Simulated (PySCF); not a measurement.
# C2H13AlN2Si: runs on many settings, part 2 of 2

PySCF 2.14.0. Atoms count from 0. Earlier steps stand in the parts before.

## 6. NMR shieldings: B3LYP/6-311G**

The job: settings as JSON, then the geometry in Å.

```
{"job": {"kind": "nmr", "xc": "B3LYP", "basis": "6-311G**", "pop": true}, "charge": 0, "multiplicity": 1}
C     -1.381209     2.400692     0.064891
N     -1.594317     0.962098     0.126617
Al    -0.707531    -0.296068    -0.809706
N     -0.891339    -1.904015     0.485203
C      1.301639    -0.164427    -0.962573
Si     2.421811    -0.568253     0.502645
H     -0.475227     2.592360    -0.508924
H     -2.209953     2.923075    -0.426919
H     -1.253064     2.836191     1.063242
H     -2.432168     0.781582     0.671257
H     -1.450131    -0.936668    -2.017740
H     -0.500830    -2.719089     0.023201
H     -1.850616    -2.111430     0.745617
H     -0.349425    -1.724404     1.326532
H      1.620803    -0.786197    -1.810772
H      1.539060     0.862656    -1.273257
H      2.376296    -2.021803     0.785870
H      1.994859     0.107862     1.737763
H      3.831537    -0.224911     0.269593
```

Level: GIAO B3LYP/6-311G** NMR shielding, non-relativistic, gas phase.

The program printed:

```text
coarse grid: 15608 points
cycle   1  E = -725.5121662233  dE =  7.393e-02  |g| = 7.416e-01  |ddm| = 3.069e+00
cycle   2  E = -725.3447374100  dE =  1.674e-01  |g| = 1.100e+00  |ddm| = 1.787e+00
cycle   3  E = -725.6406371500  dE = -2.959e-01  |g| = 1.254e-01  |ddm| = 1.296e+00
cycle   4  E = -725.6432745950  dE = -2.637e-03  |g| = 6.096e-02  |ddm| = 1.332e-01
cycle   5  E = -725.6440792901  dE = -8.047e-04  |g| = 1.112e-02  |ddm| = 5.098e-02
cycle   6  E = -725.6441097955  dE = -3.051e-05  |g| = 2.739e-03  |ddm| = 1.144e-02
cycle   7  E = -725.6441115735  dE = -1.778e-06  |g| = 6.451e-04  |ddm| = 2.366e-03
final grid: 138056 points
cycle   8  E = -725.6345675147  dE = -2.464e-05  |g| = 7.257e-03  |ddm| = 2.251e-02
cycle   9  E = -725.6345573384  dE =  1.018e-05  |g| = 9.907e-03  |ddm| = 1.240e-02
cycle  10  E = -725.6345788699  dE = -2.153e-05  |g| = 6.979e-04  |ddm| = 7.352e-03
cycle  11  E = -725.6345789604  dE = -9.047e-08  |g| = 2.698e-04  |ddm| = 6.535e-04
cycle  12  E = -725.6345789745  dE = -1.408e-08  |g| = 5.067e-05  |ddm| = 1.958e-04
cycle  13  E = -725.6345789750  dE = -4.829e-10  |g| = 2.279e-05  |ddm| = 5.729e-05
converged SCF energy = -725.6345789750

GIAO shielding tensors (ppm)
atom      isotropic    diamagn.    paramagn.     s11        s22        s33       span
  0 C      151.001     239.721     -88.721    124.451    145.128    183.423     58.972
  1 N      241.465     317.170     -75.705    216.921    239.181    268.294     51.373
  2 Al     427.690     797.035    -369.345    386.221    430.140    466.707     80.487
  3 N      230.851     314.140     -83.289    221.260    229.694    241.597     20.337
  4 C      203.449     250.414     -46.965    196.398    200.866    213.084     16.686
  5 Si     416.230     879.791    -463.561    378.905    395.862    473.923     95.018
  6 H       29.454      30.490      -1.036     25.038     29.209     34.114      9.077
  7 H       29.005      27.959       1.046     23.784     26.971     36.259     12.475
  8 H       29.108      29.226      -0.118     24.110     27.153     36.061     11.951
  9 H       32.893      32.897      -0.004     23.997     33.647     41.037     17.040
 10 H       27.741      31.262      -3.520     24.432     25.427     33.365      8.933
 11 H       30.588      30.507       0.081     24.930     27.415     39.419     14.489
 12 H       30.581      30.154       0.427     24.766     26.886     40.093     15.327
 13 H       30.181      31.698      -1.517     24.734     27.666     38.142     13.408
 14 H       33.241      31.207       2.033     28.589     30.264     40.869     12.280
 15 H       32.760      31.827       0.933     28.424     30.469     39.388     10.964
 16 H       28.254      30.587      -2.333     24.860     27.227     32.676      7.816
 17 H       28.100      30.910      -2.810     24.711     27.045     32.544      7.833
 18 H       27.864      29.211      -1.347     24.308     25.459     33.825      9.518
```

Wall time 73 s (1 thread of Intel Xeon Platinum 8259CL at 2.50GHz, shared host); peak memory 0.86 GiB.

This run: δ C0 34.7, C4 -17.8, N3 42.0, N1 31.4, H10 4.50, H16 4.17 ppm (means over like atoms).

## 7. Run by run: NMR shifts

Shifts (ppm) of some atoms, chosen among heavy atoms and hydrogens apart, means over like atoms, with basis size and wall time:

```
           run    C0     C4   H10   H16    N3    N1    Si5  functions  time
 PBE0/pcSseg-1  34.0  -19.6  4.20  4.01  36.9  20.8  -78.2        181  81 s
 BLYP/def2-SVP  33.4  -15.5  4.39  3.96  35.8  33.0  -84.1        157  59 s
B3LYP/6-311G**  34.7  -17.8  4.50  4.17  42.0  31.4  -78.4        202  73 s
```

## 8. Comparing the runs: electronic excitations

Excitations and ground-state properties, with basis size and wall time:

```
           run  lowest singlet (eV)  brightest (eV)      f  gap (eV)  α (Å³)  μ (D)  functions  time
PBE0/def2-SVPD                 4.33            4.33  0.020      5.27   14.97   3.98        232  89 s
X3LYP/pcSseg-1                 4.36            6.80  0.085      5.20   12.98   4.11        181  45 s
```

## 9. Results

What follows sums up all 2 parts.

| quantity | value |
| --- | --- |
| 13C shifts against TMS (PBE0/pcSseg-1) | 34.0, -19.6 ppm |
| 1H shifts against TMS (PBE0/pcSseg-1, means over atoms taken as alike) | 4.20, 4.01, 2.95, 1.93, -0.57, -0.70, -1.02 ppm |
| 15N shifts against NH3 (PBE0/pcSseg-1) | 36.9, 20.8 ppm |
| 27Al shifts against AlH4- (PBE0/pcSseg-1) | 60.8 ppm |
| 29Si shifts against TMS (PBE0/pcSseg-1) | -78.2 ppm |
| potential on the surface of density 0.002 e/bohr³, 1st and 99th percentile | -1.33 V and 2.44 V |
| lowest singlet (PBE0/def2-SVPD) | 4.33 eV (286 nm), f = 0.020 |
| lowest triplet | 4.21 eV |
| range of the shift of N1 | 20.8 to 33.0 ppm |
| range of the lowest singlet | 4.33 to 4.36 eV |

What this shows: Single values in the summary come from the first sound run of each kind (PBE0/pcSseg-1; PBE0/def2-SVPD), which need not be the best level. The most deshielded carbon is C0 (methyl carbon bonded to N), at 34.0 ppm: deshielded by the electronegative neighbour. At PBE0/pcSseg-1: The widest tensor belongs to Si5: span 94 ppm, with a paramagnetic part of -453 ppm. The first singlet state (HOMO→LUMO 0.97) lies at 4.33 eV and is weak. The lowest triplet lies 0.12 eV below the lowest singlet (triplets in Tamm-Dancoff, singlets in full TDDFT). Among the atoms with a shift in every run: In ppm, N1 moves most: its shift spreads over 12.2 ppm, from 20.8 (PBE0/pcSseg-1) to 33.0 (BLYP/def2-SVP). The lowest singlet runs from 4.33 eV (PBE0/def2-SVPD) to 4.36 eV (X3LYP/pcSseg-1), while the orbital gap spans 5.20 to 5.27 eV. Some runs use the Tamm-Dancoff approximation and others full TDDFT, which shifts states apart from functional and basis. The lowest state need not be the same one in every run. The runs solved for a few states only, so the brightest column depends on that window.
